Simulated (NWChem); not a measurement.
# C$_{3}$H$_{5}$N$_{2}$ cation; SMILES [nH+]1cc[nH]c1

```xyz
10

C     -0.6820     0.0000    -0.9741
C      0.6820     0.0000    -0.9741
N      1.0700     0.0000     0.3438
C      0.0000     0.0000     1.1335
N     -1.0700     0.0000     0.3438
H     -1.3935     0.0000    -1.7963
H      1.3935     0.0000    -1.7963
H      2.0316     0.0000     0.6773
H      0.0000     0.0000     2.2223
H     -2.0316     0.0000     0.6773
```
Atoms are numbered in this order, from 1.

Computed with NWChem. Geometry: optimised at PBE0/def2-SVP. Level: PBE/def2-SVP with SMD (1 M gas to 1 M solution), gas-phase geometry. Reactions with the solvent are ignored.

Order these by “solvation free energy (kcal/mol)”, lowest first: N,N-dimethylformamide; ethylene glycol; anisole.

N,N-dimethylformamide (-65.6), ethylene glycol (-60.8), anisole (-53.0)
